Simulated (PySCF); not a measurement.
# KLi: basis, grid and Hamiltonian

Aim: see how much the energy and properties of KLi depend on the numerical set-up.

Program: PySCF 2.14.0. Level of theory: each script names its method and basis. These are calculated values, not measurements.

2 further runs of the same task are left out: 2 that didn't finish.

## Step 1: The system as given

KLi: 2 atoms, charge 0, spin multiplicity 1.

No contacts short enough for the rule that draws bonds.

## Step 2: The run that the others are compared with

input.py

```python
from pyscf import gto, scf, cc

mol = gto.M(
    atom='K 0 0 0; Li 0 0 3.714',
    basis='sto-3g',
    charge=0,
    spin=0,
    verbose=4,
)
mf = scf.RHF(mol)
mf = mf.density_fit(auxbasis='def2-universal-jkfit')
mf.kernel()
mycc = cc.CCSD(mf)
mycc.kernel()
mycc.ccsd_t()
mf.dip_moment()
print('orbital energies (hartree):', mf.mo_energy[..., max(0, mol.nelec[1]-3):mol.nelec[0]+3].round(4))
```

Launch:

```sh
$ python input.py
```

The log of this run is left out.

It gives: E(SCF) = -600.415086 Eh, 7 cycles, E(CCSD) − E(SCF) = -0.04361 Eh, (T) = -0.00073 Eh, μ = 7.35 D (of the SCF density).

The bond length is a typed value, not an optimised one.

## Step 3: Crenbl (core potential on)

Run 1 changes basis set: sto-3g → crenbl; core potential: off → on. The core potential changes with it: totals don't compare.

Edit input.py of step 2 so:

```diff
@@ -4,3 +4,4 @@
     atom='K 0 0 0; Li 0 0 3.714',
-    basis='sto-3g',
+    basis='crenbl',
+    ecp={'K': 'crenbl', 'Li': 'crenbl'},
     charge=0,
```

Launch:

```sh
$ python input.py
```

What it wrote:

```text
PySCF version 2.14.0

[INPUT] verbose = 4
[INPUT] num. atoms = 2
[INPUT] num. electrons = 10
[INPUT] charge = 0
[INPUT] spin (= nelec alpha-beta = 2S) = 0
[INPUT] symmetry False subgroup None
[INPUT] Mole.unit = angstrom
[INPUT] Symbol           X                Y                Z      unit          X                Y                Z       unit  Magmom
[INPUT]  1 K      0.000000000000   0.000000000000   0.000000000000 AA    0.000000000000   0.000000000000   0.000000000000 Bohr   0.0
[INPUT]  2 Li     0.000000000000   0.000000000000   3.714000000000 AA    0.000000000000   0.000000000000   7.018442826635 Bohr   0.0

nuclear repulsion = 1.2823357292084
number of shells = 17
number of NR pGTOs = 33
number of NR cGTOs = 33
basis = crenbl
ecp = {'K': 'crenbl', 'Li': 'crenbl'}

******** <class 'pyscf.df.df_jk.DFRHF'> ********
method = DFRHF
initial guess = minao
damping factor = 0
level_shift factor = 0
DIIS = <class 'pyscf.scf.diis.CDIIS'>
diis_start_cycle = 1
diis_space = 8
diis_damp = 0
SCF conv_tol = 1e-09
SCF conv_tol_grad = None
SCF max_cycles = 50
direct_scf = False
Set gradient conv threshold to 3.16228e-05
Initial guess from minao.
******** <class 'pyscf.df.df.DF'> ********
auxbasis = def2-universal-jkfit
init E= 0.475040129665088
  HOMO = -0.145403736748661  LUMO = -0.0463210017449764  gap/eV = 2.69618
cycle= 1 E= -28.0701182368275  delta_E= -28.5  |g|= 1.15  |ddm|= 3.47
  HOMO = -0.149084474675008  LUMO = 0.000923645234971238  gap/eV = 4.08193
cycle= 2 E= -28.1096339293281  delta_E= -0.0395  |g|= 0.0548  |ddm|= 0.453
  HOMO = -0.14778635043506  LUMO = 0.00191880030620095  gap/eV = 4.07368
cycle= 3 E= -28.1103881744379  delta_E= -0.000754  |g|= 0.0113  |ddm|= 0.0815
  HOMO = -0.147851014463818  LUMO = 0.00161439962764631  gap/eV = 4.06716
cycle= 4 E= -28.1104205572129  delta_E= -3.24e-05  |g|= 0.0016  |ddm|= 0.0273
  HOMO = -0.147756071418177  LUMO = 0.00163335718510438  gap/eV = 4.06509
cycle= 5 E= -28.1104248084771  delta_E= -4.25e-06  |g|= 0.000367  |ddm|= 0.0159
  HOMO = -0.147696488367336  LUMO = 0.00166322679632347  gap/eV = 4.06428
cycle= 6 E= -28.1104252019969  delta_E= -3.94e-07  |g|= 2.19e-05  |ddm|= 0.0064
  HOMO = -0.147691423612595  LUMO = 0.00166598756611336  gap/eV = 4.06422
cycle= 7 E= -28.1104252034611  delta_E= -1.46e-09  |g|= 4.53e-06  |ddm|= 0.000329
  HOMO = -0.147690743142618  LUMO = 0.00166677959933637  gap/eV = 4.06423
cycle= 8 E= -28.1104252035401  delta_E= -7.9e-11  |g|= 7.41e-07  |ddm|= 6.81e-05
  HOMO = -0.147690806516406  LUMO = 0.00166687438208757  gap/eV = 4.06423
Extra cycle  E= -28.1104252035419  delta_E= -1.82e-12  |g|= 3.21e-07  |ddm|= 7.75e-06
converged SCF energy = -28.1104252035419

******** <class 'pyscf.cc.dfccsd.RCCSD'> ********
CC2 = 0
CCSD nocc = 5, nmo = 33
max_cycle = 50
direct = 0
conv_tol = 1e-07
conv_tol_normt = 1e-05
diis_space = 6
diis_start_cycle = 0
diis_start_energy_diff = 1e+09
Init t2, MP2 energy = -28.1606115189623  E_corr(MP2) -0.0501863154203885
Init E_corr(RCCSD) = -0.0501863154206315
cycle = 1  E_corr(RCCSD) = -0.0589736318185587  dE = -0.0087873164  norm(t1,t2) = 0.0669793
cycle = 2  E_corr(RCCSD) = -0.0618919249331886  dE = -0.00291829311  norm(t1,t2) = 0.0332628
cycle = 3  E_corr(RCCSD) = -0.0643849196207626  dE = -0.00249299469  norm(t1,t2) = 0.01812
cycle = 4  E_corr(RCCSD) = -0.0642837965521476  dE = 0.000101123069  norm(t1,t2) = 0.00381994
cycle = 5  E_corr(RCCSD) = -0.0643528300375684  dE = -6.90334854e-05  norm(t1,t2) = 0.0014862
cycle = 6  E_corr(RCCSD) = -0.0643421232050708  dE = 1.07068325e-05  norm(t1,t2) = 0.000536017
cycle = 7  E_corr(RCCSD) = -0.0643350653575328  dE = 7.05784754e-06  norm(t1,t2) = 0.000190122
cycle = 8  E_corr(RCCSD) = -0.0643394663040849  dE = -4.40094655e-06  norm(t1,t2) = 0.00010123
cycle = 9  E_corr(RCCSD) = -0.0643398258390948  dE = -3.5953501e-07  norm(t1,t2) = 4.57118e-05
cycle = 10  E_corr(RCCSD) = -0.0643398823240016  dE = -5.64849069e-08  norm(t1,t2) = 2.64655e-05
cycle = 11  E_corr(RCCSD) = -0.0643395171171779  dE = 3.65206824e-07  norm(t1,t2) = 7.13702e-06
cycle = 12  E_corr(RCCSD) = -0.0643395146518554  dE = 2.46532258e-09  norm(t1,t2) = 2.64979e-06
RCCSD converged
E(RCCSD) = -28.17476471819378  E_corr = -0.06433951465185536
RCCSD(T) correction = -0.000395301934670846
Dipole moment(X, Y, Z, Debye):  0.00000,  0.00000, -4.31392
orbital energies (hartree): [-0.9586 -0.9574 -0.1477  0.0017  0.0423  0.0423]
```

It took 2.7 s on 1 thread, shared host.

Result: E(SCF) = -28.110425 Eh, 8 cycles, E(CCSD) − E(SCF) = -0.06434 Eh, (T) = -0.00040 Eh, μ = 4.31 D (of the SCF density).

## Step 4: Jorge-dzp

Run 2 changes basis set: sto-3g → jorge-dzp.

Edit input.py of step 2 so:

```diff
@@ -4,3 +4,3 @@
     atom='K 0 0 0; Li 0 0 3.714',
-    basis='sto-3g',
+    basis='jorge-dzp',
     charge=0,
```

Launch:

```sh
$ python input.py
```

What it wrote:

```text
[... 4 set-up lines left out, the same as in an earlier log ...]
[INPUT] num. electrons = 22
[... 8 set-up lines left out, the same as in an earlier log ...]
nuclear repulsion = 8.12145961831987
number of shells = 22
number of NR pGTOs = 85
number of NR cGTOs = 46
basis = jorge-dzp
ecp = {}
[... 18 set-up lines left out, the same as in an earlier log ...]
init E= -606.383983024668
  HOMO = -0.124886003480071  LUMO = -0.0266476277266037  gap/eV = 2.67320
cycle= 1 E= -606.579263671257  delta_E= -0.195  |g|= 0.142  |ddm|= 0.902
  HOMO = -0.147324888714394  LUMO = -0.00180759871075866  gap/eV = 3.95973
cycle= 2 E= -606.580782073341  delta_E= -0.00152  |g|= 0.0267  |ddm|= 0.133
  HOMO = -0.147370003598326  LUMO = -7.91451358819603e-06  gap/eV = 4.00993
cycle= 3 E= -606.580932073504  delta_E= -0.00015  |g|= 0.00461  |ddm|= 0.0399
  HOMO = -0.147144774845714  LUMO = 0.00072820839064762  gap/eV = 4.02383
cycle= 4 E= -606.580965658264  delta_E= -3.36e-05  |g|= 0.00147  |ddm|= 0.0234
  HOMO = -0.146856414440464  LUMO = 0.00106149685435094  gap/eV = 4.02505
cycle= 5 E= -606.580971249201  delta_E= -5.59e-06  |g|= 0.000158  |ddm|= 0.0145
  HOMO = -0.146812197698921  LUMO = 0.00106056155321521  gap/eV = 4.02382
cycle= 6 E= -606.580971334783  delta_E= -8.56e-08  |g|= 2.85e-05  |ddm|= 0.00239
  HOMO = -0.146814911722203  LUMO = 0.00105770796671172  gap/eV = 4.02382
cycle= 7 E= -606.580971336985  delta_E= -2.2e-09  |g|= 3.28e-06  |ddm|= 0.000424
  HOMO = -0.146814937402638  LUMO = 0.00105773661416376  gap/eV = 4.02382
cycle= 8 E= -606.580971337013  delta_E= -2.83e-11  |g|= 5.69e-07  |ddm|= 3.76e-05
  HOMO = -0.146814997403993  LUMO = 0.00105782958664002  gap/eV = 4.02382
Extra cycle  E= -606.580971337014  delta_E= -1.02e-12  |g|= 2.2e-07  |ddm|= 3.7e-06
converged SCF energy = -606.580971337014

******** <class 'pyscf.cc.dfccsd.RCCSD'> ********
CC2 = 0
CCSD nocc = 11, nmo = 46
max_cycle = 50
direct = 0
conv_tol = 1e-07
conv_tol_normt = 1e-05
diis_space = 6
diis_start_cycle = 0
diis_start_energy_diff = 1e+09
Init t2, MP2 energy = -606.764518000997  E_corr(MP2) -0.183546663982886
Init E_corr(RCCSD) = -0.183546663982973
cycle = 1  E_corr(RCCSD) = -0.190945061639845  dE = -0.00739839766  norm(t1,t2) = 0.0631798
cycle = 2  E_corr(RCCSD) = -0.194136720857774  dE = -0.00319165922  norm(t1,t2) = 0.0335163
cycle = 3  E_corr(RCCSD) = -0.196757446709127  dE = -0.00262072585  norm(t1,t2) = 0.0186892
cycle = 4  E_corr(RCCSD) = -0.196821312143493  dE = -6.38654344e-05  norm(t1,t2) = 0.00338332
cycle = 5  E_corr(RCCSD) = -0.196778885829492  dE = 4.2426314e-05  norm(t1,t2) = 0.00174087
cycle = 6  E_corr(RCCSD) = -0.196815096806099  dE = -3.62109766e-05  norm(t1,t2) = 0.000840903
cycle = 7  E_corr(RCCSD) = -0.19679883614036  dE = 1.62606657e-05  norm(t1,t2) = 0.000335053
cycle = 8  E_corr(RCCSD) = -0.196805606859157  dE = -6.7707188e-06  norm(t1,t2) = 0.000147013
cycle = 9  E_corr(RCCSD) = -0.196807296628598  dE = -1.68976944e-06  norm(t1,t2) = 4.66959e-05
cycle = 10  E_corr(RCCSD) = -0.196807069928422  dE = 2.26700176e-07  norm(t1,t2) = 2.18457e-05
cycle = 11  E_corr(RCCSD) = -0.196806841137642  dE = 2.2879078e-07  norm(t1,t2) = 8.62958e-06
cycle = 12  E_corr(RCCSD) = -0.196806878420448  dE = -3.72828052e-08  norm(t1,t2) = 3.0662e-06
RCCSD converged
E(RCCSD) = -606.7777782154344  E_corr = -0.1968068784204475
RCCSD(T) correction = -0.000843567896402667
Dipole moment(X, Y, Z, Debye):  0.00000,  0.00000, -4.53868
orbital energies (hartree): [-0.96   -0.9587 -0.1468  0.0011  0.0365  0.0365]
```

Wall time 7.4 s (1 thread, shared host).

Outcome: E(SCF) = -606.580971 Eh, 8 cycles, E(CCSD) − E(SCF) = -0.19681 Eh, (T) = -0.00084 Eh, μ = 4.54 D (of the SCF density).

## Step 5: Spin-free X2C on

Run 3 changes spin-free X2C: off → on.

Edit input.py of step 2 so:

```diff
@@ -10,2 +10,3 @@
 mf = scf.RHF(mol)
+mf = mf.sfx2c1e()
 mf = mf.density_fit(auxbasis='def2-universal-jkfit')
```

Launch:

```sh
$ python input.py
```

What it wrote:

```text
[... 14 set-up lines left out, the same as in an earlier log ...]
number of shells = 10
number of NR pGTOs = 54
number of NR cGTOs = 18
basis = sto-3g
[... 2 set-up lines left out, the same as in an earlier log ...]
******** <class 'pyscf.df.df_jk.DFsfX2C1eRHF'> ********
method = DFsfX2C1eRHF
[... 12 set-up lines left out, the same as in an earlier log ...]
******** <class 'pyscf.x2c.sfx2c1e.SpinFreeX2CHelper'> ********
approx = 1e
xuncontract = 1
[... 4 set-up lines left out, the same as in an earlier log ...]
init E= -601.813293250126
  HOMO = -0.116973729672782  LUMO = 0.0270501186286334  gap/eV = 3.91909
cycle= 1 E= -602.29652035462  delta_E= -0.483  |g|= 0.0404  |ddm|= 1.15
  HOMO = -0.0801034914218055  LUMO = 0.117441419858027  gap/eV = 5.37547
cycle= 2 E= -602.299146464486  delta_E= -0.00263  |g|= 0.0132  |ddm|= 0.248
  HOMO = -0.0836547267265197  LUMO = 0.12202225043923  gap/eV = 5.59676
cycle= 3 E= -602.299333978194  delta_E= -0.000188  |g|= 0.00234  |ddm|= 0.0586
  HOMO = -0.0841149292225777  LUMO = 0.121961353965978  gap/eV = 5.60762
cycle= 4 E= -602.299343158294  delta_E= -9.18e-06  |g|= 0.000447  |ddm|= 0.0149
  HOMO = -0.0840510199021395  LUMO = 0.122029765203417  gap/eV = 5.60774
cycle= 5 E= -602.29934348258  delta_E= -3.24e-07  |g|= 9.01e-05  |ddm|= 0.00231
  HOMO = -0.0840368177303554  LUMO = 0.122062687849275  gap/eV = 5.60825
cycle= 6 E= -602.299343496913  delta_E= -1.43e-08  |g|= 6.98e-06  |ddm|= 0.00057
  HOMO = -0.0840333044501296  LUMO = 0.122063390859004  gap/eV = 5.60818
cycle= 7 E= -602.29934349697  delta_E= -5.75e-11  |g|= 6.74e-07  |ddm|= 3.65e-05
  HOMO = -0.0840332620568874  LUMO = 0.122063602790618  gap/eV = 5.60818
Extra cycle  E= -602.299343496971  delta_E= -4.55e-13  |g|= 2.06e-07  |ddm|= 2.72e-06
converged SCF energy = -602.299343496971

******** <class 'pyscf.cc.dfccsd.RCCSD'> ********
CC2 = 0
CCSD nocc = 11, nmo = 18
max_cycle = 50
direct = 0
conv_tol = 1e-07
conv_tol_normt = 1e-05
diis_space = 6
diis_start_cycle = 0
diis_start_energy_diff = 1e+09
Init t2, MP2 energy = -602.32968183556  E_corr(MP2) -0.0303383385888888
Init E_corr(RCCSD) = -0.0303383385889297
cycle = 1  E_corr(RCCSD) = -0.0372115819898128  dE = -0.0068732434  norm(t1,t2) = 0.070492
cycle = 2  E_corr(RCCSD) = -0.0402903939211119  dE = -0.00307881193  norm(t1,t2) = 0.0368991
cycle = 3  E_corr(RCCSD) = -0.0430464473194557  dE = -0.0027560534  norm(t1,t2) = 0.0210764
cycle = 4  E_corr(RCCSD) = -0.0432800597336482  dE = -0.000233612414  norm(t1,t2) = 0.0067626
cycle = 5  E_corr(RCCSD) = -0.0432830942206379  dE = -3.03448699e-06  norm(t1,t2) = 0.00250835
cycle = 6  E_corr(RCCSD) = -0.0433401516989616  dE = -5.70574783e-05  norm(t1,t2) = 0.000861442
cycle = 7  E_corr(RCCSD) = -0.0433323168601652  dE = 7.8348388e-06  norm(t1,t2) = 0.000190822
cycle = 8  E_corr(RCCSD) = -0.0433334967548371  dE = -1.17989467e-06  norm(t1,t2) = 5.92457e-05
cycle = 9  E_corr(RCCSD) = -0.0433334999091641  dE = -3.15432698e-09  norm(t1,t2) = 2.38284e-05
cycle = 10  E_corr(RCCSD) = -0.0433337520672963  dE = -2.52158132e-07  norm(t1,t2) = 1.24618e-05
cycle = 11  E_corr(RCCSD) = -0.0433337470361259  dE = 5.0311704e-09  norm(t1,t2) = 5.76117e-06
RCCSD converged
E(RCCSD) = -602.3426772440068  E_corr = -0.04333374703612589
RCCSD(T) correction = -0.00072228444217631
Dipole moment(X, Y, Z, Debye):  0.00000,  0.00000, -7.15739
orbital energies (hartree): [-0.9187 -0.9148 -0.084   0.1221  0.2194  0.2194]
```

Wall time 1.5 s (1 thread, shared host).

Outcome: E(SCF) = -602.299343 Eh (-51.2733 eV from the base), 7 cycles, E(CCSD) − E(SCF) = -0.04333 Eh, (T) = -0.00072 Eh, μ = 7.16 D (of the SCF density).

## Step 6: Cartesian functions on

Run 4 changes Cartesian functions: off → on.

Edit input.py of step 2 so:

```diff
@@ -7,2 +7,3 @@
     spin=0,
+    cart=True,
     verbose=4,
```

Launch:

```sh
$ python input.py
```

What it wrote:

```text
[... 9 set-up lines left out, the same as in an earlier log ...]
[INPUT] Cartesian GTO integrals (6d 10f)
[... 28 set-up lines left out, the same as in an earlier log ...]
init E= -599.929265745316
  HOMO = -0.116347531007083  LUMO = 0.0291745249378897  gap/eV = 3.95986
cycle= 1 E= -600.412133068117  delta_E= -0.483  |g|= 0.0414  |ddm|= 1.17
  HOMO = -0.0790205254537613  LUMO = 0.118958727690745  gap/eV = 5.38729
cycle= 2 E= -600.414849006264  delta_E= -0.00272  |g|= 0.0134  |ddm|= 0.251
  HOMO = -0.0824928371348842  LUMO = 0.123824248963202  gap/eV = 5.61417
cycle= 3 E= -600.415041982256  delta_E= -0.000193  |g|= 0.00257  |ddm|= 0.0582
  HOMO = -0.0830438572606307  LUMO = 0.123846589110552  gap/eV = 5.62978
cycle= 4 E= -600.415053085091  delta_E= -1.11e-05  |g|= 0.000465  |ddm|= 0.0166
  HOMO = -0.0829837586074879  LUMO = 0.123912903843741  gap/eV = 5.62994
cycle= 5 E= -600.415053431324  delta_E= -3.46e-07  |g|= 9.27e-05  |ddm|= 0.00241
  HOMO = -0.0829708553344441  LUMO = 0.123946212924371  gap/eV = 5.63050
cycle= 6 E= -600.415053446421  delta_E= -1.51e-08  |g|= 7.55e-06  |ddm|= 0.000584
  HOMO = -0.0829671167520621  LUMO = 0.123946959078796  gap/eV = 5.63042
cycle= 7 E= -600.415053446488  delta_E= -6.7e-11  |g|= 6.91e-07  |ddm|= 3.98e-05
  HOMO = -0.0829670764360933  LUMO = 0.123947182489928  gap/eV = 5.63042
Extra cycle  E= -600.415053446489  delta_E= -5.68e-13  |g|= 2.14e-07  |ddm|= 2.88e-06
converged SCF energy = -600.415053446489

******** <class 'pyscf.cc.dfccsd.RCCSD'> ********
CC2 = 0
CCSD nocc = 11, nmo = 18
max_cycle = 50
direct = 0
conv_tol = 1e-07
conv_tol_normt = 1e-05
diis_space = 6
diis_start_cycle = 0
diis_start_energy_diff = 1e+09
Init t2, MP2 energy = -600.44558323285  E_corr(MP2) -0.0305297863606393
Init E_corr(RCCSD) = -0.0305297863606849
cycle = 1  E_corr(RCCSD) = -0.0374248866069097  dE = -0.00689510025  norm(t1,t2) = 0.0704686
cycle = 2  E_corr(RCCSD) = -0.0405285471105051  dE = -0.0031036605  norm(t1,t2) = 0.0369769
cycle = 3  E_corr(RCCSD) = -0.0433085071809257  dE = -0.00277996007  norm(t1,t2) = 0.0211562
cycle = 4  E_corr(RCCSD) = -0.0435525523489041  dE = -0.000244045168  norm(t1,t2) = 0.00682936
cycle = 5  E_corr(RCCSD) = -0.0435556548994816  dE = -3.10255058e-06  norm(t1,t2) = 0.00253894
cycle = 6  E_corr(RCCSD) = -0.0436150541490238  dE = -5.93992495e-05  norm(t1,t2) = 0.000872953
cycle = 7  E_corr(RCCSD) = -0.0436069924632802  dE = 8.06168574e-06  norm(t1,t2) = 0.000181867
cycle = 8  E_corr(RCCSD) = -0.0436080864252371  dE = -1.09396196e-06  norm(t1,t2) = 5.16383e-05
cycle = 9  E_corr(RCCSD) = -0.0436080264576022  dE = 5.99676349e-08  norm(t1,t2) = 1.80581e-05
cycle = 10  E_corr(RCCSD) = -0.0436082458394687  dE = -2.19381867e-07  norm(t1,t2) = 9.17293e-06
cycle = 11  E_corr(RCCSD) = -0.0436082611617262  dE = -1.53222575e-08  norm(t1,t2) = 4.68352e-06
RCCSD converged
E(RCCSD) = -600.4586617076507  E_corr = -0.0436082611617262
RCCSD(T) correction = -0.000732007045479645
Dipole moment(X, Y, Z, Debye):  0.00000, -0.00000, -7.35216
orbital energies (hartree): [-0.9194 -0.9155 -0.083   0.1239  0.2207  0.2207]
```

Wall time 1.5 s (1 thread, shared host).

Result: E(SCF) = -600.415053 Eh (+0.0009 eV from the base), 7 cycles, E(CCSD) − E(SCF) = -0.04361 Eh, (T) = -0.00073 Eh, μ = 7.35 D (of the SCF density).

## Step 7: Comparison

| run | E(SCF) (hartree) | from base (eV) | cycles | gap (eV) | SCF dipole (D) | functions | after the SCF |
| --- | --- | --- | --- | --- | --- | --- | --- |
| base | -600.415086 | 0 | 7 | 5.63 | 7.35 | 18 | CCSD(T) correlation -1.207 eV |
| crenbl (core potential on) | -28.110425 | not comparable | 8 | 4.07 | 4.31 | 33 | CCSD(T) correlation -1.762 eV |
| jorge-dzp | -606.580971 | -167.7823 | 8 | 4.02 | 4.54 | 46 | CCSD(T) correlation -5.378 eV |
| spin-free X2C on | -602.299343 | -51.2733 | 7 | 5.61 | 7.16 | 18 | CCSD(T) correlation -1.199 eV |
| Cartesian functions on | -600.415053 | +0.0009 | 7 | 5.63 | 7.35 | 18 | CCSD(T) correlation -1.207 eV |

Wall time on 1 thread, shared host, start-up included: base 1.3 s; crenbl (core potential on) 2.7 s; jorge-dzp 7.4 s; spin-free X2C on 1.5 s; Cartesian functions on 1.5 s.

The largest comparable shift of the SCF energy, -167.782 eV, comes with the run “jorge-dzp”. jorge-dzp (46 functions) gives an energy 167.78 eV lower than sto-3g (18). Scalar relativity lowers the total energy by 51.27 eV, nearly all of it in the inner shells; a basis contracted without relativity catches only part of it. The dearest run is “jorge-dzp”, at 7.4 s against 1.3 s.
